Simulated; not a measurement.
**Ga: one candidate of a structure search**

Where does this trial cell of Ga go when cell and atoms are let free, and does the end survive a random kick?

Computed with an electronic-structure code (DFT PBE, scalar-relativistic, plane waves, PAW, unless a step's input says otherwise).

## (1) The system as given

It takes space group P6/mmm (No. 191, hexagonal). Conventional cell: a = 2.849 Å, b = 2.849 Å, c = 17.000 Å, α = 90.00°, β = 90.00°, γ = 120.00°. Ga (site symmetry 6mm) has 1 Ga at 2.31 Å as nearest neighbours.

As a file:

```cif
data_structure
_symmetry_space_group_name_H-M 'P6/mmm'
_symmetry_Int_Tables_number 191
_cell_length_a 2.8489
_cell_length_b 2.8489
_cell_length_c 17.0000
_cell_angle_alpha 90.000
_cell_angle_beta 90.000
_cell_angle_gamma 120.000
_cell_volume 119.49
loop_
_atom_site_label
_atom_site_type_symbol
_atom_site_symmetry_multiplicity
_atom_site_Wyckoff_symbol
_atom_site_fract_x
_atom_site_fract_y
_atom_site_fract_z
_atom_site_occupancy
Ga1 Ga 2 e 0.00000 0.00000 0.56794 1
```

Recipe of the guess: random sheet by layer group and Wyckoff sites. The dimensions are guesses.

It is a sheet, periodic along a and b, with vacuum along c; volumes and pressures of the box carry no meaning, and space groups named for it are those of the box.

## (2) A first look at the guess

File input.yaml:

```yaml
crystal:
  lattice:
    - [2.84893, 0.0, 0.0]
    - [-1.424465, 2.467246, 0.0]
    - [0.0, 0.0, 17.0]
  atoms:
    - { symbol: Ga, position: [0.0, 0.0, 0.56794372] }
    - { symbol: Ga, position: [0.0, 0.0, 0.43205628] }
  periodic: [true, true, false]
basis:
  ecutwfc: 420
kpoints:
  mp_grid: { grid: [6, 6, 1] }
hamiltonian:
  xc: pbe
scf:
  occupations: { method: gaussian, width: 0.1 }
  lower_state_search: "off"
output:
  forces: true
  stress: true
  eigenvalues: true
```

On the command line:

```bash
$ dft run input.yaml --threads 1 --pin off --max-ram 2048MiB --backend cpu --events-out ev --progress --plain --runs-dir out
```

Output (excerpt; [...] marks lines left out):

```text
Warning: crystal.periodic: the lattice vector that does not repeat stood 0.000° off the slab's normal, 17.000 Å along it as the deck builds it. The run solves the slab on a vector along the normal, 28.420 Å long, with every atom where it was (on the deck's vector they left 14.69 Å outside [...]
Warning: RAYON_NUM_THREADS=1 ignored (pool sized by the plan → 1); use --threads N
[...]
Pseudopotentials: kind: paw
Pseudopotential: Ga, paw, valence charge 13, recommended cutoff 420 eV (normal), Ga.paw
Functional definition: PBE
[...]
Crystal: 2 atoms, lattice volume = 199.766 Å³
Basis set: ecut = 420 eV, 3947 PW (Γ), exchange–correlation on 40×40×384 points (8 copies of the dense FFT grid, shifted against one another)
Bands: 17, of which v1, the nominal top of the filled ones, is band 13 counted from 1 (12 counted from 0)
Symmetry: 24 space group operations
[...]
SCF converged after 7 iterations
Free energy (F): -7565.453067 eV
[...]
E sigma→0 (E₀):  -7565.448191 eV
Entropy (-TS):   -0.009753 eV (-4.877 meV/atom)
Fermi energy:    -4.507061 eV
[...]
--- Forces (eV/Å), atoms counted from 1 ---
  atom   1  Ga     0.00000000     0.00000000     1.92640131
  atom   2  Ga     0.00000000     0.00000000    -1.92640131
[...]
--- 2D stress c σ (N/m, compression-positive) ---
       -2.040039      -0.000000       0.000000
        0.000000      -2.040039       0.000000
        0.000000       0.000000       0.000000
  P = ½ c Tr σ = -2.0400 N/m
--- Band table (eV; the first three rows and the last of 7) ---
  k-point 0: bands = ["-19.7426", "-19.3619", "-19.3619", "-19.3138", "-19.3138", "-19.3067", "-19.3067", "-19.2446", "-19.0543", "-19.0543", "-15.3477", "-11.8879", "-6.8719", "-2.0357", "-0.4139 (-0.4216°)", "0.2288", "0.7675"]
[...]
  ° read free of the cell's end (the report's vacuum.weakly_bound_levels)
```

It took 1.7 s on 1 thread of Arm Neoverse V2, shared host; peak memory 0.35 GiB.

From the probe: largest force 1.93 eV/Å, gap on this mesh none (metal). A guess like this is first relaxed loosely on the coarse mesh.

[end of part 1 of 4]
